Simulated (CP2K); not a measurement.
# Two attempts at GaNH2F (SMILES [NH2][Ga][F])

Wanted: a single-point energy of GaNH2F, GFN1-xTB.

The calculation is run with CP2K 2026.2.

2 further runs of the same task are left out: 2 set aside as unsound or not needed.

## (1) Starting point

The species is GaNH2F (5 atoms), meant as a doublet with charge 0. As SMILES, `[NH2][Ga][F]`. The shape comes from GFN2-xTB, which is rough for such elements, and wasn't checked as a minimum. This is one conformer, not always the lowest.

Bond lengths: N1–Ga2 1.969 Å, Ga2–F3 1.811 Å, N1–H4 1.018 Å, N1–H5 1.017 Å. Angles: N1–Ga2–F3 111.9°, Ga2–N1–H4 108.7°, Ga2–N1–H5 114.5°, H4–N1–H5 107.0°.

## (2) The input as first written

Contents of gas.inp:

```
&global
    project gas
    run_type FREQ
    print_level MEDIUM
&end global
&force_eval
    method Quickstep
    &dft
        multiplicity 2
        unrestricted_kohn_sham T
        &qs
            method XTB
            eps_default 1.0E-10
            &xtb
                gfn_type 1
                check_atomic_charges F
            &end xtb
        &end qs
        &poisson
            periodic NONE
            poisson_solver ANALYTIC
        &end poisson
        # SCF settings
        &scf
            scf_guess ATOMIC
            eps_scf 1.0E-07
            max_scf 40
            &ot
                minimizer CG
                preconditioner FULL_SINGLE_INVERSE
            &end ot
            &outer_scf
                eps_scf 1.0E-07
                max_scf 5
            &end outer_scf
        &end scf
        # extra output
        &print
            &moments
                periodic F
                reference COM
                max_moment 1
            &end moments
            &mo_cubes
                nlumo 1
                nhomo -1
                write_cube F
            &end mo_cubes
            &hirshfeld OFF
            &end hirshfeld
        &end print
    &end dft
    # structure
    &subsys
        &cell
            abc 17.9 19.3 18
            periodic NONE
        &end cell
        &coord
            N      8.610435    10.537325     8.450705
            Ga     9.515835     9.740765    10.007065
            F      9.920705     7.997295     9.731905
            H      8.053905     9.817695     7.992935
            H      7.979295    11.302705     8.675465
        &end coord
    &end subsys
&end force_eval
```

Run with:

```sh
OMP_NUM_THREADS=1 cp2k.psmp -i gas.inp > gas.out 2>&1
```

The program printed:

```text
*******************************************************************************
 *   ___                                                                       *
 *  /   \                                                                      *
 * [ABORT]                                                                     *
 *  \___/                   invalid value for enumeration:FREQ                 *
 *    |                                                                        *
 *  O/|                                                                        *
 * /| |                                                                        *
 * / \                                     input/input_enumeration_types.F:215 *
 *******************************************************************************

 ===== Routine Calling Stack =====

            4 val_create_parsing
            3 section_vals_parse
            2 section_vals_parse
            1 read_input

Program received signal SIGABRT: Process abort signal.

Backtrace for this error:
#0  0x50a57cadf957 in ???
#1  0x50a59d394cac in __pthread_kill_implementation
#2  0x50a59d33bfb7 in raise
#3  0x50a59d325d37 in abort
#4  0x50a57d1b2d83 in ???
#5  0x50a57d1b4297 in ???
#6  0x50a57d1b4497 in ???
#7  0x50a57d31226f in ???
#8  0x50a57d32183b in ???
#9  0x50a57d32367b in ???
#10  0x50a57d3238f7 in ???
#11  0x50a57cbf9807 in ???
#12  0x50a57d464e8b in ???
#13  0x50a57d469d0b in ???
#14  0x50a57cb80db3 in ???
#15  0x50a57cb7ef13 in ???
#16  0x50a59d326573 in __libc_start_call_main
#17  0x50a59d326657 in __libc_start_main_impl
#18  0x50a57cb7f06f in ???
#19  0xffffffffffffffff in ???
```

Run time: 0.34 s. Hardware: 1 thread of Arm Neoverse N1, shared host; peak memory 0.13 GiB.

## (3) Reading the log

The program refused the input.

The telling line is `\___/                   invalid value for enumeration:FREQ`. The fault: unknown run type.

## (4) Try two

Contents of gas.inp:

```
&FORCE_EVAL
   METHOD QS
   &DFT
      MULTIPLICITY 2
      UNRESTRICTED_KOHN_SHAM T
      ! Quickstep
      &QS
         METHOD XTB
         EPS_DEFAULT 1.0E-10
         &XTB
            GFN_TYPE 1
            CHECK_ATOMIC_CHARGES F
         &END XTB
      &END QS
      &POISSON
         PERIODIC NONE
         POISSON_SOLVER ANALYTIC
      &END POISSON
      &SCF
         SCF_GUESS ATOMIC
         EPS_SCF 1.0E-07
         MAX_SCF 40
         &OT
            MINIMIZER CG
            PRECONDITIONER FULL_SINGLE_INVERSE
         &END OT
         &OUTER_SCF
            EPS_SCF 1.0E-07
            MAX_SCF 5
         &END OUTER_SCF
      &END SCF
      &PRINT
         &MOMENTS
            PERIODIC F
            REFERENCE COM
            MAX_MOMENT 1
         &END MOMENTS
         &MO_CUBES
            NLUMO 1
            NHOMO -1
            WRITE_CUBE F
         &END MO_CUBES
         &HIRSHFELD OFF
         &END HIRSHFELD
      &END PRINT
   &END DFT
   &SUBSYS
      ! box in angstrom
      &CELL
         ABC 17.9 19.3 18
         PERIODIC NONE
      &END CELL
      &COORD
         N      8.610435    10.537325     8.450705
         Ga     9.515835     9.740765    10.007065
         F      9.920705     7.997295     9.731905
         H      8.053905     9.817695     7.992935
         H      7.979295    11.302705     8.675465
      &END COORD
   &END SUBSYS
&END FORCE_EVAL

&GLOBAL
   PROJECT gas
   RUN_TYPE ENERGY
   PRINT_LEVEL MEDIUM
&END GLOBAL
```

Run with:

```sh
OMP_NUM_THREADS=1 cp2k.psmp -i gas.inp -o gas.out
```

The program printed:

```text
CP2K| version string:                                       CP2K version 2026.2
[...]
 GLOBAL| Method name                                                        CP2K
[...]
 GLOBAL| Run type                                                         ENERGY
[...]
                             - Atoms:                                          5
[...]
                             - Spherical basis functions:                     21
[...]
 Number of electrons:                                                          9
[...]
     1 OT CG       0.80E-01    0.0     0.09092902       -10.5965930696 -1.06E+01
[...]
    22 OT CG       0.15E+00    0.0     0.00000006       -10.7436924891 -5.04E-13
  *** SCF run converged in    22 steps ***
[...]
 TB_DIPOLE| Moment [Debye]         -1.49085723       2.78792708       0.89734970
 TB_DIPOLE| Derivative [a.u.]       0.00000000       0.00000000       0.00000000
[...]
 ENERGY| Total FORCE_EVAL ( QS ) energy [hartree]            -10.743692489144744
[...]
```

Run time: 1.2 s. Hardware: 1 thread of Arm Neoverse N1, shared host; peak memory 0.15 GiB.

## (5) Results

Level: GFN1-xTB.

| quantity | value |
| --- | --- |
| total energy | -10.74369 Eh |
| dipole moment (from atomic charges alone) | 3.29 D |
| HOMO energy (highest over α and β) | -9.68 eV |
| dispersion energy | -2.24 kJ/mol |

In words: The dipole comes from point charges on the atoms alone, without atomic dipoles, so it is partial.
